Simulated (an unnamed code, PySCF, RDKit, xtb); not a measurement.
**Isomers of Al2H4S2F2, a sample narrowed down**

Which of a sample of isomers of Al2H4S2F2 is the most stable in the gas at 298.15 K, and what are its properties? The sample is small against all isomers, and the most stable one of this formula need not be in it. One structure proposed beforehand is put among the starts (marked given), to see whether the search confirms or beats it.

The funnel: GFN2-xTB relaxations, single points with a density functional, relaxations at PBE0-D4/def2-SVP, harmonic vibrations (at GFN2-xTB), and a last energy at a higher level. All values are calculated.

4 further runs of the same task are left out: 4 set aside as unsound or not needed.

**1. Possible bonding patterns**

Isomers were drawn by moving bonds and hydrogen atoms under normal valences; this is a sample, not all of them. O–O, O–halogen and N–halogen bonds and N–N–N chains are not drawn. That gives 12 candidates.

| label | SMILES | spin |
| --- | --- | --- |
| c015 | [F][Al-]1([F])[SH+][S@+]1[AlH3-] | singlet |
| c075 | [F][Al@@H-]1[SH+][SH+][Al@H-]1[F] | singlet |
| c264 | [F]/[AlH-]=[Al-](/[F])[SH+][SH2+] | singlet |
| c286 | [F][AlH-]([F])[SH+][AlH-]=[SH+] | singlet |
| c466 | [F][Al-]([F])=[S+][AlH2-][SH2+] | singlet |
| c554 | [F][Al@@H-]1[SH+][SH+][Al@@H-]1[F] | singlet |
| c644 | [F][Al@H-]1[SH+][Al@@H-]([F])[SH+]1 | singlet |
| c728 | [F][Al-]1([F])[SH+][AlH2-][SH+]1 | singlet |
| c778 | [F]/[AlH-]=[Al-](\[F])[SH+][SH2+] | singlet |
| c882 | [F][Al@H-]1[SH+][Al@H-]([F])[SH+]1 | singlet |
| c890 | [F][AlH-]1[SH+][AlH-]([F])[SH+]1 | singlet |
| c925 | [F][AlH2-][SH+][Al-]([F])=[SH+] | singlet |

Candidates are built by distance geometry, with a force field where one applies, in up to four conformers (letters a to d).

**2. Cheap relaxation of all starts**

All 55 starts are relaxed the same way. One of them, c046a (drawn by moving bonds of c728a, generation 1, embedded by distance geometry and UFF), in full:

Input file start.xyz:

```xyz
10
c046a
Al    -2.015066     0.559019    -0.027490
Al     0.243476    -0.172100    -1.727213
F     -2.198244     2.267965     0.623721
F     -2.667603    -0.659983    -2.911090
S      0.054252    -0.207003     0.490232
S     -1.776981     0.620592    -2.221329
H     -3.105666    -0.418755     0.438466
H     -0.058301    -1.505278     0.906604
H      0.477189    -1.651902    -2.318501
H      1.388825     0.914908    -2.232961
```

Started as:

```
$ xtb start.xyz --gfn 2 --opt
```

Output, cut to the lines that bear on the results:

```text
* xtb version 6.7.1
[...]
          :  # basis functions                  52          :
[...]
          :  # electrons                        36          :
[...]
          :  Hamiltonian                  GFN2-xTB          :
[...]
          :  net charge                          0          :
          :  unpaired electrons                  0          :
[...]
   *** convergence criteria satisfied after 14 iterations ***
[...]
   *** GEOMETRY OPTIMIZATION CONVERGED AFTER 38 ITERATIONS ***
[...]
   *** convergence criteria satisfied after 3 iterations ***
[...]
         ::                     SUMMARY                     ::
         :::::::::::::::::::::::::::::::::::::::::::::::::::::
         :: total energy             -20.327032818811 Eh    ::
         :: gradient norm              0.000485833385 Eh/a0 ::
         :: HOMO-LUMO gap              1.624620218383 eV    ::
         ::.................................................::
         :: SCC energy               -20.386836288466 Eh    ::
         :: -> isotropic ES            0.078953214785 Eh    ::
         :: -> anisotropic ES          0.007214783382 Eh    ::
         :: -> anisotropic XC          0.004968607109 Eh    ::
         :: -> dispersion             -0.009059962697 Eh    ::
         :: repulsion energy           0.059803469655 Eh    ::
         :: add. restraining           0.000000000000 Eh    ::
         :: total charge              -0.000000000000 e     ::
         :::::::::::::::::::::::::::::::::::::::::::::::::::::
[...]
        18        2.0000           -0.4187841             -11.3957 (HOMO)
        19                         -0.3590804              -9.7711 (LUMO)
[...]
          | TOTAL ENERGY              -20.327032818811 Eh   |
          | GRADIENT NORM               0.000485833385 Eh/α |
          | HOMO-LUMO GAP               1.624620218383 eV   |
           -------------------------------------------------
[...]
```

**3. The minima found**

55 of the 55 relaxations converged; 6 ended on a minimum already found. 49 distinct structures remain, the lowest 22 here:

```
label  start                        SMILES after     spin  energy (kcal/mol)           note
c890a  given    [F][AlH-]1[SH+][AlH-]([F])[SH+]1  singlet                0.0               
c644a  drawn    [F][AlH-]1[SH+][AlH-]([F])[SH+]1  singlet                0.4               
c882a  drawn  [F][Al@H-]1[SH+][Al@H-]([F])[SH+]1  singlet                1.8               
c890b  drawn    [F][AlH-]1[SH+][AlH-]([F])[SH+]1  singlet                2.2               
c286a  drawn      [F][AlH]1[F][AlH]([SH])[SH]1 ‡  singlet                4.3  bonds changed
c286b  drawn      [F][AlH]1[F][AlH]([SH])[SH]1 ‡  singlet                4.5  bonds changed
c334b  drawn      [F][AlH]1[F][AlH]([SH])[SH]1 ‡  singlet                4.8  bonds changed
c286c  drawn      [F][AlH]1[F][AlH]([SH])[SH]1 ‡  singlet                5.0  bonds changed
c554b  drawn      [F][AlH]1[F][AlH]([SH])[SH]1 ‡  singlet                5.0  bonds changed
c286d  drawn      [F][AlH]1[F][AlH]([SH])[SH]1 ‡  singlet                5.2  bonds changed
c075a  drawn  [F][AlH]1[H][Al]([F])([SH])[SH]1 ‡  singlet                6.1      H-bridged
c925a  drawn  [F][AlH]1[H][Al]([F])([SH])[SH]1 ‡  singlet                6.8      H-bridged
c925c  drawn  [F][AlH]1[H][Al]([F])([SH])[SH]1 ‡  singlet                6.8      H-bridged
c968b  drawn  [F][AlH]1[H][Al]([SH])([SH])[F]1 ‡  singlet               10.0      H-bridged
c334a  drawn      [F][AlH]1([F])[SH][AlH]1[SH] ‡  singlet               10.9  bonds changed
c554a  drawn  [F][Al]1([SH])[H][AlH]([SH])[F]1 ‡  singlet               11.2      H-bridged
c973b  drawn      [F][AlH]1[S][AlH]1([F])[SH2] ‡  singlet               11.4  bonds changed
c750b  drawn      [F][AlH]1[S][AlH]1([F])[SH2] ‡  singlet               11.7  bonds changed
c925b  drawn      [F][Al]1([SH])[F][AlH2][SH]1 ‡  singlet               11.9  bonds changed
c728a  drawn    [F][Al-]1([F])[SH+][AlH2-][SH+]1  singlet               12.3               
c973a  drawn     [F][AlH-]=[S+][AlH-]([F])[SH2+]  singlet               15.6               
c310b  drawn      [F][AlH]1[S][AlH]1([F])[SH2] ‡  singlet               16.0  bonds changed
```

‡ marks the bonded skeleton alone, with all bonds drawn single: no Lewis structure was assigned that passes a check against the bond lengths.

**4. Second filter: single points**

A choice of the minima (the low ones first, few conformers of a pattern, up to a cap) and the lowest that fell apart get a single point at r2SCAN-D4/def2-SVP on the tight-binding geometry, and one at HF/STO-3G for comparison. The lowest singlets are also tried as triplets at the same geometry (label ending in t). Within 30 kcal/mol but not screened, among others: c890b, c334b, c286c, c554b, c925c, c554a, c973b, c750b, c925b, c728a and 10 more. The first, c890a:

Input file input.yaml:

```yaml
crystal:
  periodic: [false, false, false]
  atoms:
    - symbol: Al
      position_ang: [1.324561, -0.371869, -0.596202]
    - symbol: Al
      position_ang: [-0.779298, 0.429990, 1.189214]
    - symbol: F
      position_ang: [1.506379, -0.809929, -2.174038]
    - symbol: F
      position_ang: [-2.406299, 0.682546, 1.152745]
    - symbol: S
      position_ang: [-0.368396, -1.750626, 0.341244]
    - symbol: S
      position_ang: [0.189661, 1.715683, -0.557910]
    - symbol: H
      position_ang: [2.420054, -0.277074, 0.453037]
    - symbol: H
      position_ang: [-1.221329, -1.686395, -0.694029]
    - symbol: H
      position_ang: [0.136702, 0.594446, 2.390994]
    - symbol: H
      position_ang: [-0.719034, 1.422028, -1.502156]
basis:
  gaussian: {orbitals: def2-SVP}
output: {orbitals: {seedname: orbitals}}
total_charge: 0
scf: {lower_state_search: off}
hamiltonian: {xc: r2scan, dispersion: d4}
```

Started as:

```
$ dft run input.yaml --threads 2 --pin off --max-ram 5220MiB --events-out events.jsonl --progress --plain --runs-dir runs
```

Output, cut to the lines that bear on the results:

```text
Warning: RAYON_NUM_THREADS=2 ignored (pool sized by the plan → 2); use --threads N
Functional definition: r2SCAN
  name "r2SCAN"
[...]
1324 factors; their error is unknown
[...]
mean field -40350.72827380 eV, -1482.8619133563 hartree, gradient 7.9e-6 eV, S^2 0.000000; 0 other end points of the search recorded, 0 dependent functions left out
reference -40350.72828801 eV, -1482.8619138785 hartree; 40, 40 occupied and 80, 80 virtual orbitals, 1324 factors
Total energy: -40350.80602473 eV, -1482.8647706503 hartree
Checks for a lower state left out: stability, starts, cluster_reference, orbital_swaps, neighbouring_geometries, increment
```

Run time: 2.2 s. Hardware: 2 threads of Arm Neoverse V2, shared host; peak memory 0.16 GiB.

Relative energies in kcal/mol, each column from its lowest structure that stays in one piece:

```
 label                              SMILES     spin  GFN2-xTB  HF/STO-3G  r2SCAN-D4/def2-SVP
 c286d      [F][AlH]1[F][AlH]([SH])[SH]1 ‡  singlet       5.2        1.2                 0.0
 c286a      [F][AlH]1[F][AlH]([SH])[SH]1 ‡  singlet       4.3        0.0                 0.1
 c882a  [F][Al@H-]1[SH+][Al@H-]([F])[SH+]1  singlet       1.8       17.2                 2.0
 c286b      [F][AlH]1[F][AlH]([SH])[SH]1 ‡  singlet       4.5        2.7                 2.2
 c890a    [F][AlH-]1[SH+][AlH-]([F])[SH+]1  singlet       0.0       21.1                 4.4
 c644a    [F][AlH-]1[SH+][AlH-]([F])[SH+]1  singlet       0.4       25.6                 6.8
 c925a  [F][AlH]1[H][Al]([F])([SH])[SH]1 ‡  singlet       6.8       44.5                10.7
 c968b  [F][AlH]1[H][Al]([SH])([SH])[F]1 ‡  singlet      10.0       28.6                10.9
 c075a  [F][AlH]1[H][Al]([F])([SH])[SH]1 ‡  singlet       6.1       45.4                11.4
 c334a      [F][AlH]1([F])[SH][AlH]1[SH] ‡  singlet      10.9       48.6                12.8
c286at      [F][AlH]1[F][AlH]([SH])[SH]1 ‡  triplet         –          –               128.7
c286dt      [F][AlH]1[F][AlH]([SH])[SH]1 ‡  triplet         –          –               131.8
c882at  [F][Al@H-]1[SH+][Al@H-]([F])[SH+]1  triplet         –          –               156.3
```

‡ marks the bonded skeleton alone, with all bonds drawn single: no Lewis structure was assigned that passes a check against the bond lengths.

**5. A second chance for lost patterns**

Some ordinary bonding patterns rearranged or fell apart under GFN2-xTB. Their starts are relaxed at r2SCAN-D4/def2-SVP instead (label ending in r). The first, c015ar:

Input file input.yaml:

```yaml
basis:
  gaussian:
    orbitals: def2-SVP
crystal:
  periodic: [false, false, false]
  atoms:
    - symbol: Al
      position_ang: [-2.676274, 0.167891, -0.302088]
    - symbol: Al
      position_ang: [0.340546, 1.993952, -1.195047]
    - symbol: F
      position_ang: [-3.884737, -1.000608, -0.828098]
    - symbol: F
      position_ang: [-3.155551, 1.801139, 0.076996]
    - symbol: S
      position_ang: [-0.995195, -0.613633, 0.842707]
    - symbol: S
      position_ang: [-0.628027, -0.029380, -1.133671]
    - symbol: H
      position_ang: [-0.515930, 0.361495, 1.747897]
    - symbol: H
      position_ang: [-0.680813, 3.021580, -1.737908]
    - symbol: H
      position_ang: [1.613822, 1.908141, -2.198274]
    - symbol: H
      position_ang: [0.829807, 2.331816, 0.273842]
hamiltonian:
  xc: r2scan
  dispersion: d4
output: {orbitals: {seedname: orbitals}}
relax:
  f_tol: 0.01
scf:
  lower_state_search: "off"
```

Started as:

```
$ dft run input.yaml --threads 2 --pin off --max-ram 5220MiB --events-out events.jsonl --progress --plain --runs-dir runs
```

Output, cut to the lines that bear on the results:

```text
Warning: RAYON_NUM_THREADS=2 ignored (pool sized by the plan → 2); use --threads N
[...]
[... 2 set-up lines as earlier in the session ...]
[...]
1324 factors; their error is unknown
[...]
mean field -40346.68649097 eV, -1482.7133805767 hartree, gradient 7.0e-7 eV, S^2 0.000000; 0 other end points of the search recorded, 0 dependent functions left out
[...]
reference -40346.68650586 eV, -1482.7133811240 hartree; 40, 40 occupied and 80, 80 virtual orbitals, 1324 factors
[...]
Atom 6 at     0.074636     2.190836     0.643631 Å, force     0.000876     0.000429    -0.000841 eV/Å
Atom 7 at    -0.333339     3.015393    -2.000237 Å, force     0.002265     0.000515    -0.000980 eV/Å
Atom 8 at     1.754047     1.452887    -0.878980 Å, force    -0.000845    -0.000045     0.001609 eV/Å
Atom 9 at    -0.694948     2.129071     0.538164 Å, force    -0.002999     0.000839    -0.002631 eV/Å
Dipole moment:     0.430520     0.371228     0.054071 e Å
Checks for a lower state left out: stability, starts, cluster_reference, orbital_swaps, neighbouring_geometries, increment
```

Run time: 1.9 min. Hardware: 2 threads of Arm Neoverse V2, shared host; peak memory 0.17 GiB.

Energies at r2SCAN-D4/def2-SVP after that relaxation, from the lowest structure of the screen (which was not relaxed at this level):

| label | SMILES | spin | energy (kcal/mol) |
| --- | --- | --- | --- |
| c015ar | [H][H][AlH2][S]1[S][Al]1([F])[F] ‡ | singlet | 53.6 |
| c075ar | [F][AlH][AlH][F].[SH][SH] ‡ | singlet | 96.2 |

‡ marks the bonded skeleton alone, with all bonds drawn single: no Lewis structure was assigned that passes a check against the bond lengths.

**6. Third filter: density-functional geometries**

5 candidates are relaxed at PBE0-D4/def2-SVP (chosen among the lowest in one piece). The first, c890a:

Input file input.yaml:

```yaml
crystal:
  periodic: [false, false, false]
  atoms:
    - {symbol: Al, position_ang: [1.324561, -0.371869, -0.596202]}
    - {symbol: Al, position_ang: [-0.779298, 0.429990, 1.189214]}
    - {symbol: F, position_ang: [1.506379, -0.809929, -2.174038]}
    - {symbol: F, position_ang: [-2.406299, 0.682546, 1.152745]}
    - {symbol: S, position_ang: [-0.368396, -1.750626, 0.341244]}
    - {symbol: S, position_ang: [0.189661, 1.715683, -0.557910]}
    - {symbol: H, position_ang: [2.420054, -0.277074, 0.453037]}
    - {symbol: H, position_ang: [-1.221329, -1.686395, -0.694029]}
    - {symbol: H, position_ang: [0.136702, 0.594446, 2.390994]}
    - {symbol: H, position_ang: [-0.719034, 1.422028, -1.502156]}
basis:
  gaussian:
    orbitals: def2-SVP
hamiltonian:
  xc: pbe0
  dispersion: d4
scf:
  lower_state_search: "off"
relax:
  f_tol: 0.006
```

Started as:

```
$ dft run input.yaml --threads 2 --pin off --max-ram 5220MiB --events-out events.jsonl --progress --plain --runs-dir runs
```

Output, cut to the lines that bear on the results:

```text
Warning: RAYON_NUM_THREADS=2 ignored (pool sized by the plan → 2); use --threads N
[...]
Functional definition: PBE0
  name "PBE0"
[...]
1177 factors; integrals over basis functions are off by at most 3.1e-4 eV
[...]
mean field -40336.69355396 eV, -1482.3461469153 hartree, gradient 1.5e-6 eV, S^2 0.000000; 0 other end points of the search recorded, 0 dependent functions left out
[...]
Atom 6 at     2.889408    -0.543123    -0.294816 Å, force    -0.001092     0.000531    -0.000530 eV/Å
Atom 7 at    -0.973596    -1.851892    -0.326184 Å, force     0.003175     0.001308     0.003050 eV/Å
Atom 8 at    -0.685730     0.820964     2.741435 Å, force     0.000027    -0.000030    -0.002305 eV/Å
Atom 9 at    -0.412134     1.656965    -1.241778 Å, force     0.002791    -0.000442     0.003721 eV/Å
Dipole moment:     0.055166     0.007862     0.061245 e Å
Checks for a lower state left out: stability, starts, cluster_reference, orbital_swaps, neighbouring_geometries, increment
```

Run time: 34 s. Hardware: 2 threads of Arm Neoverse V2, shared host; peak memory 0.26 GiB.

Energy change by step (eV): 0.0000, -0.1377, -0.1767, -0.2068, -0.2269, -0.2418, -0.2532, -0.2547, -0.2579, -0.2619, -0.2647, -0.2673, -0.2674, -0.2674.

After the run. Bond lengths: Al1–F3 1.673 Å, Al2–F4 1.673 Å, Al1–S5 2.371 Å, Al2–S5 2.371 Å, Al1–S6 2.371 Å, Al2–S6 2.371 Å, Al1–H7 1.572 Å, S5–H8 1.355 Å, Al2–H9 1.572 Å, S6–H10 1.355 Å. Some angles: F3–Al1–S5 105.0°, F3–Al1–S6 105.0°, S5–Al1–S6 95.4°, F4–Al2–S5 105.0°, F4–Al2–S6 105.0°, S5–Al2–S6 95.4°, Al1–S5–Al2 84.6°, Al1–S6–Al2 84.6°, F3–Al1–H7 123.8°, S5–Al1–H7 111.8°.

**7. Ranking at PBE0-D4/def2-SVP**

```csv
label,spin,r2SCAN-D4/def2-SVP (kcal/mol),"PBE0-D4/def2-SVP, relaxed (kcal/mol)",time
c286a,singlet,0.1,0.0,44 s
c286b,singlet,2.2,0.2,49 s
c286d,singlet,0.0,1.0,37 s
c890a,singlet,4.4,3.2,34 s
c882a,singlet,2.0,3.6,19 s
```

c286a: Bond lengths: Al1–F3 1.672 Å, Al1–F4 1.825 Å, Al2–F4 1.848 Å, Al1–S5 2.357 Å, Al2–S5 2.406 Å, Al2–S6 2.190 Å, Al1–H7 1.565 Å, S5–H8 1.353 Å, Al2–H9 1.571 Å, S6–H10 1.354 Å. Some angles: F3–Al1–F4 104.2°, F3–Al1–S5 104.4°, F4–Al1–S5 86.7°, Al1–F4–Al2 108.1°, F4–Al2–S5 84.7°, F4–Al2–S6 108.4°, S5–Al2–S6 110.4°, Al1–S5–Al2 77.2°, F3–Al1–H7 124.1°, F4–Al1–H7 112.2°.

c286b: Bond lengths: Al1–F3 1.827 Å, Al2–F3 1.843 Å, Al1–F4 1.666 Å, Al1–S5 2.361 Å, Al2–S5 2.391 Å, Al2–S6 2.191 Å, Al1–H7 1.566 Å, S5–H8 1.354 Å, Al2–H9 1.574 Å, S6–H10 1.352 Å. Some angles: Al1–F3–Al2 109.6°, F3–Al1–F4 106.6°, F3–Al1–S5 86.6°, F4–Al1–S5 106.3°, F3–Al2–S5 85.4°, F3–Al2–S6 108.9°, S5–Al2–S6 110.0°, Al1–S5–Al2 78.3°, F3–Al1–H7 111.1°, F4–Al1–H7 123.7°.

c286d: Bond lengths: Al1–F3 1.825 Å, Al2–F3 1.848 Å, Al1–F4 1.666 Å, Al1–S5 2.361 Å, Al2–S5 2.396 Å, Al2–S6 2.189 Å, Al1–H7 1.567 Å, S5–H8 1.355 Å, Al2–H9 1.573 Å, S6–H10 1.352 Å. Some angles: Al1–F3–Al2 109.7°, F3–Al1–F4 106.9°, F3–Al1–S5 86.8°, F4–Al1–S5 106.4°, F3–Al2–S5 85.2°, F3–Al2–S6 109.8°, S5–Al2–S6 111.5°, Al1–S5–Al2 78.3°, F3–Al1–H7 110.9°, F4–Al1–H7 123.7°.

c890a: Bond lengths: Al1–F3 1.673 Å, Al2–F4 1.673 Å, Al1–S5 2.371 Å, Al2–S5 2.371 Å, Al1–S6 2.371 Å, Al2–S6 2.371 Å, Al1–H7 1.572 Å, S5–H8 1.355 Å, Al2–H9 1.572 Å, S6–H10 1.355 Å. Some angles: F3–Al1–S5 105.0°, F3–Al1–S6 105.0°, S5–Al1–S6 95.4°, F4–Al2–S5 105.0°, F4–Al2–S6 105.0°, S5–Al2–S6 95.4°, Al1–S5–Al2 84.6°, Al1–S6–Al2 84.6°, F3–Al1–H7 123.8°, S5–Al1–H7 111.8°.

**8. Are they minima? Harmonic frequencies**

The lowest few in one piece go on as finalists (c882a drops out). In this search the thermal terms come from GFN2-xTB at its own nearest minimum. The first, c890a:

Input file start.xyz:

```xyz
10
c890a
Al     1.390293    -0.422304    -0.751742
Al    -0.945012     0.468832     1.231563
F      0.862274    -0.743807    -2.306529
F     -2.453466     0.521313     0.509596
S     -0.062727    -1.655782     0.658112
S      0.473691     1.697634    -0.216759
H      2.889408    -0.543123    -0.294816
H     -0.973596    -1.851892    -0.326184
H     -0.685730     0.820964     2.741435
H     -0.412134     1.656965    -1.241778
```

Started as:

```
$ xtb start.xyz --gfn 2 --ohess tight
```

Output, cut to the lines that bear on the results:

```text
[...]
         ::                     SUMMARY                     ::
         :::::::::::::::::::::::::::::::::::::::::::::::::::::
         :: total energy             -20.436274934083 Eh    ::
         :: gradient norm              0.000096936594 Eh/a0 ::
         :: HOMO-LUMO gap              5.631476399198 eV    ::
         ::.................................................::
         :: SCC energy               -20.510059794134 Eh    ::
         :: -> isotropic ES            0.093965261161 Eh    ::
         :: -> anisotropic ES          0.004052137815 Eh    ::
         :: -> anisotropic XC         -0.003853935716 Eh    ::
         :: -> dispersion             -0.008763252029 Eh    ::
         :: repulsion energy           0.073784860051 Eh    ::
         :: add. restraining           0.000000000000 Eh    ::
         :: total charge               0.000000000000 e     ::
         :::::::::::::::::::::::::::::::::::::::::::::::::::::
[...]
          | TOTAL ENERGY              -20.436274934083 Eh   |
          | TOTAL ENTHALPY            -20.388832020689 Eh   |
          | TOTAL FREE ENERGY         -20.436710107422 Eh   |
          | GRADIENT NORM               0.000096914094 Eh/α |
[...]
```

**9. Thermal terms of the finalists**

As xtb prints them, at 298.15 K, with its own treatment of low modes:

| label | SMILES | spin | lowest mode (cm⁻¹) | zero-point (kcal/mol) | G − E (kcal/mol) |
| --- | --- | --- | --- | --- | --- |
| c286a | [F][AlH]1[F][AlH]([SH])[SH]1 ‡ | singlet | 30 | 22.1 | -1.2 |
| c286b | [F][AlH]1[F][AlH]([SH])[SH]1 ‡ | singlet | 46 | 22.2 | -1.3 |
| c286d | [F][AlH]1[F][AlH]([SH])[SH]1 ‡ | singlet | 36 | 22.3 | -1.0 |
| c890a | [F][AlH]1[SH][AlH]([F])[SH]1 ‡ | singlet | 46 | 22.3 | -0.3 |

‡ marks the bonded skeleton alone, with all bonds drawn single: no Lewis structure was assigned that passes a check against the bond lengths.

[end of part 1 of 2]
